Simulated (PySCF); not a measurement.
# C5H9BO2: runs on many settings, part 2 of 2

PySCF 2.14.0. Atoms count from 0. Earlier steps stand in the parts before.

## Step 5: NMR shieldings: PBE0/6-311G**

What the job is given:

```
{"job": {"kind": "nmr", "xc": "PBE0", "basis": "6-311G**", "pop": false}, "charge": 0, "multiplicity": 1}
C     -1.673217    -0.796744    -1.137983
C     -1.159566    -0.797070     0.281713
C     -1.655267     0.239089     1.277700
C     -0.289588     0.283853     0.743903
C      0.880049     0.888019     0.680888
B      2.078020     0.401640    -0.208903
O      1.936174    -0.681355    -1.004182
O      3.288283     1.038513    -0.216614
H     -2.587607    -1.383328    -1.217074
H     -1.879546     0.219422    -1.466149
H     -0.923293    -1.225089    -1.799343
H     -0.959413    -1.789352     0.670787
H     -2.363144     0.981615     0.935216
H     -1.806822    -0.056803     2.306460
H      1.017188     1.778522     1.291082
H      2.728867    -0.891302    -1.499545
H      3.361885     1.802401     0.352134
```

Level: GIAO PBE0/6-311G** NMR shielding, non-relativistic, gas phase.

Log:

```text
coarse grid: 14272 points
cycle   1  E = -370.8091543493  dE =  1.271e+00  |g| = 9.211e-01  |ddm| = 3.246e+00
cycle   2  E = -370.6978654015  dE =  1.113e-01  |g| = 1.235e+00  |ddm| = 1.746e+00
cycle   3  E = -370.9695154211  dE = -2.717e-01  |g| = 9.578e-02  |ddm| = 1.099e+00
cycle   4  E = -370.9712808564  dE = -1.765e-03  |g| = 3.723e-02  |ddm| = 1.048e-01
cycle   5  E = -370.9716037130  dE = -3.229e-04  |g| = 7.509e-03  |ddm| = 3.447e-02
cycle   6  E = -370.9716136225  dE = -9.910e-06  |g| = 3.567e-03  |ddm| = 8.312e-03
cycle   7  E = -370.9716164174  dE = -2.795e-06  |g| = 9.113e-04  |ddm| = 3.040e-03
final grid: 138016 points
cycle   8  E = -370.9693553680  dE = -5.943e-05  |g| = 9.379e-03  |ddm| = 3.782e-02
cycle   9  E = -370.9693417696  dE =  1.360e-05  |g| = 1.215e-02  |ddm| = 1.720e-02
cycle  10  E = -370.9693745054  dE = -3.274e-05  |g| = 1.633e-03  |ddm| = 1.051e-02
cycle  11  E = -370.9693750853  dE = -5.799e-07  |g| = 3.759e-04  |ddm| = 1.331e-03
cycle  12  E = -370.9693751102  dE = -2.490e-08  |g| = 1.936e-04  |ddm| = 3.445e-04
cycle  13  E = -370.9693751181  dE = -7.899e-09  |g| = 1.957e-05  |ddm| = 1.433e-04
cycle  14  E = -370.9693751182  dE = -7.549e-11  |g| = 8.029e-06  |ddm| = 2.497e-05
converged SCF energy = -370.9693751182

GIAO shielding tensors (ppm)
atom      isotropic    diamagn.    paramagn.     s11        s22        s33       span
  0 C      170.548     244.648     -74.100    156.888    162.706    192.052     35.164
  1 C      173.892     250.166     -76.274    146.441    160.835    214.401     67.960
  2 C      178.013     255.321     -77.308    150.737    166.781    216.521     65.784
  3 C       26.234     254.741    -228.507    -75.921    -37.951    192.573    268.494
  4 C       75.651     258.505    -182.854    -18.377     77.701    167.629    186.006
  5 B       80.565     199.529    -118.964     70.038     75.291     96.367     26.330
  6 O      233.809     379.580    -145.772    146.529    268.407    286.490    139.962
  7 O      220.805     379.193    -158.388    119.307    268.819    274.287    154.980
  8 H       30.518      29.133       1.385     26.072     28.038     37.445     11.373
  9 H       31.847      30.835       1.013     28.399     29.676     37.466      9.067
 10 H       30.065      30.296      -0.231     24.652     29.503     36.041     11.389
 11 H       30.361      31.940      -1.580     25.417     27.385     38.281     12.864
 12 H       31.467      32.233      -0.766     26.714     28.820     38.867     12.154
 13 H       30.878      31.749      -0.870     26.080     26.973     39.582     13.502
 14 H       26.220      33.243      -7.023     23.958     25.080     29.622      5.664
 15 H       28.532      29.339      -0.807     22.392     24.796     38.409     16.017
 16 H       28.370      31.202      -2.831     22.474     25.229     37.408     14.935
```

Run time: 68 s. Hardware: 1 thread, shared host.

Key values: δ C3 164.2, C4 114.7, C0 19.8, C1 16.5, H14 5.86, H15 3.63 ppm (means over like atoms).

## Step 6: Shielding tensors: B97-D/ANO-RCC-VDZP

Same as in step 5 but for these lines:

```diff
@@ -1,2 +1,2 @@
-{"job": {"kind": "nmr", "xc": "PBE0", "basis": "6-311G**", "pop": false}, "charge": 0, "multiplicity": 1}
+{"job": {"kind": "nmr", "xc": "B97-D", "basis": "ANO-RCC-VDZP", "pop": false, "gauge": [0, 0, 50], "scf": {"max_cycle": 78}}, "charge": 0, "multiplicity": 1}
 C     -1.673217    -0.796744    -1.137983
```

Level: common gauge origin B97-D/ANO-RCC-VDZP NMR shielding, non-relativistic, gas phase.

Log:

```text
final grid: 138016 points
cycle   1  E = -370.8851966342  dE =  1.083e+00  |g| = 1.108e+00  |ddm| = 5.728e+00
cycle   2  E = -370.2864531837  dE =  5.987e-01  |g| = 2.027e+00  |ddm| = 2.635e+00
cycle   3  E = -371.1411552492  dE = -8.547e-01  |g| = 1.985e-01  |ddm| = 1.829e+00
cycle   4  E = -371.1502533528  dE = -9.098e-03  |g| = 6.891e-02  |ddm| = 2.838e-01
cycle   5  E = -371.1513130203  dE = -1.060e-03  |g| = 2.832e-02  |ddm| = 9.379e-02
cycle   6  E = -371.1514857423  dE = -1.727e-04  |g| = 1.061e-02  |ddm| = 3.757e-02
cycle   7  E = -371.1515150408  dE = -2.930e-05  |g| = 3.212e-03  |ddm| = 1.456e-02
cycle   8  E = -371.1515175609  dE = -2.520e-06  |g| = 1.019e-03  |ddm| = 4.027e-03
cycle   9  E = -371.1515177670  dE = -2.061e-07  |g| = 3.581e-04  |ddm| = 1.074e-03
cycle  10  E = -371.1515177910  dE = -2.401e-08  |g| = 1.350e-04  |ddm| = 3.775e-04
cycle  11  E = -371.1515177939  dE = -2.907e-09  |g| = 6.715e-05  |ddm| = 1.720e-04
cycle  12  E = -371.1515177950  dE = -1.115e-09  |g| = 5.213e-06  |ddm| = 7.069e-05
cycle  13  E = -371.1515177950  dE = -4.775e-12  |g| = 3.088e-06  |ddm| = 7.642e-06
converged SCF energy = -371.1515177950

GIAO shielding tensors (ppm)
atom      isotropic    diamagn.    paramagn.     s11        s22        s33       span
  0 C     -191.178   -1451.169    1259.991   -488.955   -389.393    304.813    793.768
  1 C      139.582     501.597    -362.015   -260.344     43.686    635.405    895.749
  2 C      658.579    2177.579   -1518.999    -86.773    876.398   1186.113   1272.886
  3 C      248.559    1295.255   -1046.696     18.194    227.313    500.171    481.977
  4 C      344.174    1414.267   -1070.093    -88.519    417.854    703.187    791.707
  5 B      204.082     755.718    -551.636     37.547    218.462    356.237    318.690
  6 O      120.040    -921.205    1041.245   -270.306    280.457    349.970    620.275
  7 O      212.959     139.455      73.505   -255.332    262.064    632.146    887.477
  8 H     -247.770   -1159.223     911.453   -863.550   -399.200    519.440   1382.990
  9 H     -468.549   -2181.952    1713.403   -999.488   -729.978    323.819   1323.307
 10 H     -654.274   -2980.998    2326.724  -1097.958  -1029.077    164.213   1262.171
 11 H      373.061    1554.303   -1181.243   -471.775    488.331   1102.626   1574.400
 12 H        4.043    -118.038     122.081   -740.703      6.965    745.866   1486.569
 13 H      944.869    3983.914   -3039.044     -9.288   1384.779   1459.117   1468.405
 14 H      635.786    2503.031   -1867.246   -272.314    911.226   1268.445   1540.759
 15 H     -890.395   -3455.235    2564.840  -1728.407  -1412.229    469.452   2197.859
 16 H      722.437    2627.041   -1904.603   -512.115   1053.049   1626.378   2138.492
```

Wall time 3.8 min (1 thread, shared host).

It converged, yet the result is unsound: a common gauge origin replaces GIAOs, so the shieldings depend on where the origin lies. Its shieldings differ from those of step 2 (PBE0/pcSseg-1) by up to 918 ppm (H15).

## Step 7: Run by run: NMR shifts

Shifts (ppm) of some atoms, chosen among heavy atoms and hydrogens apart, means over like atoms, with basis size and wall time:

```csv
run,C3,C4,C1,H15,H11,B5,O6,functions,time
PBE0/pcSseg-1,166.3,115.6,15.7,3.94,1.64,24.6,114.8,181,72 s
PBE0/6-311G**,164.2,114.7,16.5,3.63,1.72,25.0,116.0,198,68 s
```

## Step 8: Results

This closing draws on all 2 parts.

| quantity | value |
| --- | --- |
| 13C shifts against TMS (PBE0/pcSseg-1) | 166.3, 115.6, 20.1, 15.7, 12.2 ppm |
| 1H shifts against TMS (PBE0/pcSseg-1, means over atoms taken as alike) | 5.87, 3.94, 1.64, 1.29, 1.21, 0.60 ppm |
| 11B shifts against BF3·OEt2 (PBE0/pcSseg-1) | 24.6 ppm |
| 17O shifts against H2O (PBE0/pcSseg-1, means over atoms taken as alike) | 114.8 ppm |
| lowest singlet (PBE0/def2-SVPD) | 5.53 eV (224 nm), f = 0.001 |
| brightest single state of those computed | state 3, 6.45 eV, f = 0.453 |
| lowest triplet | 4.03 eV |
| range of the shift of C3 | 164.2 to 166.3 ppm |
| property runs in this session | 5, of which 0 failed and 2 gave unsound results |

What this shows: Single values in the summary come from the first run of each kind that ended normally (PBE0/pcSseg-1; PBE0/def2-SVPD), which need not be the best level. H14 (hydrogen on an alkene CH) lies farthest downfield among hydrogen, at 5.87 ppm; olefinic region. At PBE0/pcSseg-1: Shielding is most anisotropic at C3 (span 276 ppm, paramagnetic term -238 ppm). The lowest singlet, at 5.53 eV, is HOMO−1→LUMO 0.97 and is weak; of the 6 states computed, the strongest absorption comes from state 3 at 6.45 eV. The lowest triplet lies 1.51 eV below the lowest singlet (triplets in Tamm-Dancoff, singlets in full TDDFT). Across the 2 runs the shift of C3 moves most, between 164.2 (PBE0/6-311G**) and 166.3 ppm (PBE0/pcSseg-1).
